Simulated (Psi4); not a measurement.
# CH5BN2 (SMILES NC1BN1): CAM-B3LYP/cc-pVDZ

What is the vertical singlet–triplet gap of CH5BN2 at CAM-B3LYP/cc-pVDZ? 

The calculation is run with Psi4 1.11.

5 further runs of the same task are left out: 2 that didn't finish, 3 set aside as unsound or not needed.

**1. The structure to begin with**

CH5BN2: 9 atoms, total charge 0, spin state singlet. As SMILES, `NC1BN1`. The shape is that of a PBE0-D4/def2-TZVP optimisation. This is one conformer, not always the lowest.

Bond lengths: N1–C2 1.431 Å, C2–B3 1.561 Å, C2–N4 1.467 Å, B3–N4 1.341 Å, N1–H5 1.010 Å, N1–H6 1.010 Å, C2–H7 1.092 Å, B3–H8 1.184 Å, N4–H9 1.004 Å. Some angles: N1–C2–B3 121.1°, N1–C2–N4 117.3°, B3–C2–N4 52.5°, C2–B3–N4 60.2°, C2–N4–B3 67.4°, N1–C2–H7 115.1°, B3–C2–H7 121.0°, N4–C2–H7 113.6°, C2–N1–H5 112.4°, C2–N1–H6 112.7°.

**2. Energy and gradient at CAM-B3LYP/cc-pVDZ**

The input, job.json:

```json
{
  "schema_name": "qcschema_input",
  "schema_version": 1,
  "molecule": {
    "schema_name": "qcschema_molecule",
    "schema_version": 2,
    "symbols": ["N", "C", "B", "N", "H", "H", "H", "H", "H"],
    "geometry": [0.27004186, 2.25708888, -1.21055856, -0.68823825, -0.14588686, -0.42008612, 1.11720608, -2.25652197, 0.57296496, -0.24660926, -0.88798231, 2.21381415, 1.48154528, 2.11157997, -2.67774192, -1.11474944, 3.48200936, -1.68639159, -2.58212178, -0.59942113, -1.10114341, 2.67245069, -3.85315157, 0.36792968, -0.74228442, -0.19501974, 3.90852054],
    "molecular_charge": 0,
    "molecular_multiplicity": 1,
    "fix_symmetry": "c1"
  },
  "driver": "gradient",
  "model": {
    "method": "cam-b3lyp",
    "basis": "cc-pVDZ"
  },
  "keywords": {
    "puream": true,
    "e_convergence": 1e-09,
    "d_convergence": 1e-08,
    "scf_type": "pk",
    "dft_radial_points": 99,
    "dft_spherical_points": 590
  }
}
```

Command:

```bash
$ psi4 --qcschema job.json -n 1 --memory 1600MB
```

stdout:

```text
[...]
  Running in c1 symmetry.
[...]
  Nuclear repulsion =  109.448343824490209
[...]
  Multiplicity = 1
[...]
  Nalpha       = 15
  Nbeta        = 15
[...]
    Number of basis functions: 81
[...]
   @RKS iter   1:  -175.08649598191096   -2.47149e-01   9.15092e-03 ADIIS/DIIS
[...]
   @RKS iter  12:  -175.34454081018012   -3.55271e-12   3.57237e-09 DIIS
[...]
    Orbital Energies [Eh]
    ---------------------
    Doubly Occupied:
       1A    -14.397455     2A    -14.371466     3A    -10.290197
       4A     -6.824780     5A     -1.010057     6A     -0.925163
       7A     -0.705971     8A     -0.613368     9A     -0.548102
      10A     -0.519572    11A     -0.502419    12A     -0.422246
      13A     -0.346845    14A     -0.327946    15A     -0.292232
[...]
  @RKS Final Energy:  -175.34454081018012
   => Energetics <=
    Nuclear Repulsion Energy =            109.4483438244902089
    One-Electron Energy =                -452.9645054342720414
    Two-Electron Energy =                 186.3934102845453253
    DFT Exchange-Correlation Energy =     -18.2217894849436348
    Empirical Dispersion Energy =           0.0000000000000000
    VV10 Nonlocal Energy =                  0.0000000000000000
    Total Energy =                       -175.3445408101801206
[...]
 Multipole Moments:
 ------------------------------------------------------------------------------------
     Multipole            Electronic (a.u.)      Nuclear  (a.u.)        Total (a.u.)
 ------------------------------------------------------------------------------------
 L = 1.  Multiply by 2.5417464519 to convert [e a0] to [Debye]
 Dipole X            :          0.4804797           -0.8489416           -0.3684619
 Dipole Y            :         -1.5859823            1.8335889            0.2476066
 Dipole Z            :          1.3326910           -1.3772831           -0.0445921
 Magnitude           :                                                    0.4461633
[...]
  -Total Gradient:
     Atom            X                  Y                   Z
    ------   -----------------  -----------------  -----------------
       1       -0.002429014029     0.000353045916    -0.008111645138
       2       -0.001421269429    -0.002111800576     0.003118599484
       3       -0.002095239140     0.001926574440    -0.000074302876
       4       -0.000273404855     0.001136439715     0.000278810080
       5       -0.003091451811     0.000469302247     0.005570525272
       6        0.004178579163    -0.003667319496     0.002578127874
       7        0.005724297844     0.001567875954     0.001768194775
       8       -0.001991489801     0.002277273363     0.000369166262
       9        0.001398383708    -0.001953247221    -0.005495721536
[...]
```

It took 25 s on 1 thread of Intel Xeon 6975P-C (Granite Rapids), shared host; peak memory 0.94 GiB.

**3. The triplet, same level**

The input, ch5bn2.inp:

```
memory 1600 MB

molecule {
  0 3
  N
  C 1 1.431465
  B 2 1.560899 1 121.14361
  N 3 1.341366 2 60.15119 1 102.25478
  H 1 1.009819 2 112.44766 4 121.88666
  H 1 1.010229 5 108.53045 2 -125.36534
  H 2 1.091739 1 115.08833 5 -100.3457
  H 3 1.184465 4 144.91064 2 176.40044
  H 4 1.003753 3 156.37523 8 11.59516
  symmetry c1
  no_reorient
  no_com
}

set globals {
  basis                cc-pVDZ
  reference            uks
  puream               true
  e_convergence        1e-09
  d_convergence        1e-08
  scf_type             pk
  dft_radial_points    99
  dft_spherical_points 590
  maxiter              100
}

E, wfn = gradient("cam-b3lyp", return_wfn=True)
oeprop(wfn, "WIBERG_LOWDIN_INDICES", "MAYER_INDICES", "LOWDIN_CHARGES", title="CAM-B3LYP")
print_variables()
```

Command:

```bash
$ psi4 -n 1 ch5bn2.inp ch5bn2.out
```

ch5bn2.out (excerpt; [...] marks lines left out):

```text
[...]
  Running in c1 symmetry.
[...]
  Nuclear repulsion =  109.448329653300206
[...]
  Multiplicity = 3
[...]
  Nalpha       = 16
  Nbeta        = 14
[...]
    Number of basis functions: 81
[...]
   @UKS iter   1:  -174.85361193193680   -1.42655e-02   8.65391e-03 ADIIS/DIIS
[...]
   @UKS iter  28:  -175.14066154121269   -1.60583e-11   7.25037e-09 DIIS
[...]
   @S^2 Observed:                2.006596101E+00
[...]
  @UKS Final Energy:  -175.14066154121269
   => Energetics <=
    Nuclear Repulsion Energy =            109.4483296533002061
    One-Electron Energy =                -452.0362840313132438
    Two-Electron Energy =                 185.6423398514111227
    DFT Exchange-Correlation Energy =     -18.1950470146107826
    Empirical Dispersion Energy =           0.0000000000000000
    VV10 Nonlocal Energy =                  0.0000000000000000
    Total Energy =                       -175.1406615412126939
[...]
 Multipole Moments:
 ------------------------------------------------------------------------------------
     Multipole            Electronic (a.u.)      Nuclear  (a.u.)        Total (a.u.)
 ------------------------------------------------------------------------------------
 L = 1.  Multiply by 2.5417464519 to convert [e a0] to [Debye]
 Dipole X            :          1.0600212           -0.5549484            0.5050728
 Dipole Y            :         -0.3548874            1.6361283            1.2812409
 Dipole Z            :          1.0534464           -1.7305423           -0.6770960
 Magnitude           :                                                    1.5346452
[...]
  -Total Gradient:
     Atom            X                  Y                   Z
    ------   -----------------  -----------------  -----------------
       1       -0.023058293960    -0.010896778895    -0.018386442767
       2       -0.005589558396    -0.009016672345     0.039054535005
       3        0.107069817184     0.096249930539    -0.037057610660
       4       -0.087784341424    -0.081809594887     0.003690916041
       5        0.000755469315     0.012402588569    -0.000662599612
       6        0.002201816532    -0.009749139199     0.004562331058
       7        0.009579402088     0.000348737295    -0.012925294306
       8        0.006718981722    -0.004326602852    -0.002068863249
       9       -0.009892176374     0.006797298857     0.023795436147
[...]
```

Run time: 57 s. Hardware: 1 thread of Intel Xeon 6975P-C (Granite Rapids), shared host; peak memory 0.94 GiB.

**4. What came out**

At CAM-B3LYP/cc-pVDZ:

| quantity | value |
| --- | --- |
| singlet: total energy | -175.34454 Eh |
| singlet: dipole moment | 1.13 D |
| singlet: HOMO energy | -7.95 eV |
| singlet: LUMO energy | 1.81 eV |
| singlet: HOMO–LUMO gap | 9.76 eV |
| singlet: largest force on an atom | 0.436 eV/Å |
| triplet: total energy | -175.14066 Eh |
| triplet: dipole moment | 3.90 D |
| triplet: HOMO energy (highest over α and β) | -3.21 eV |
| triplet: ⟨S²⟩ | 2.007 |
| triplet: largest force on an atom | 7.645 eV/Å |
| vertical energy of the triplet above the singlet | 5.548 eV |

At this shape the triplet lies 5.55 eV (535 kJ/mol) above the singlet. The largest force (singlet) is 0.44 eV/Å: the shape isn't a stationary point for this species at this level.
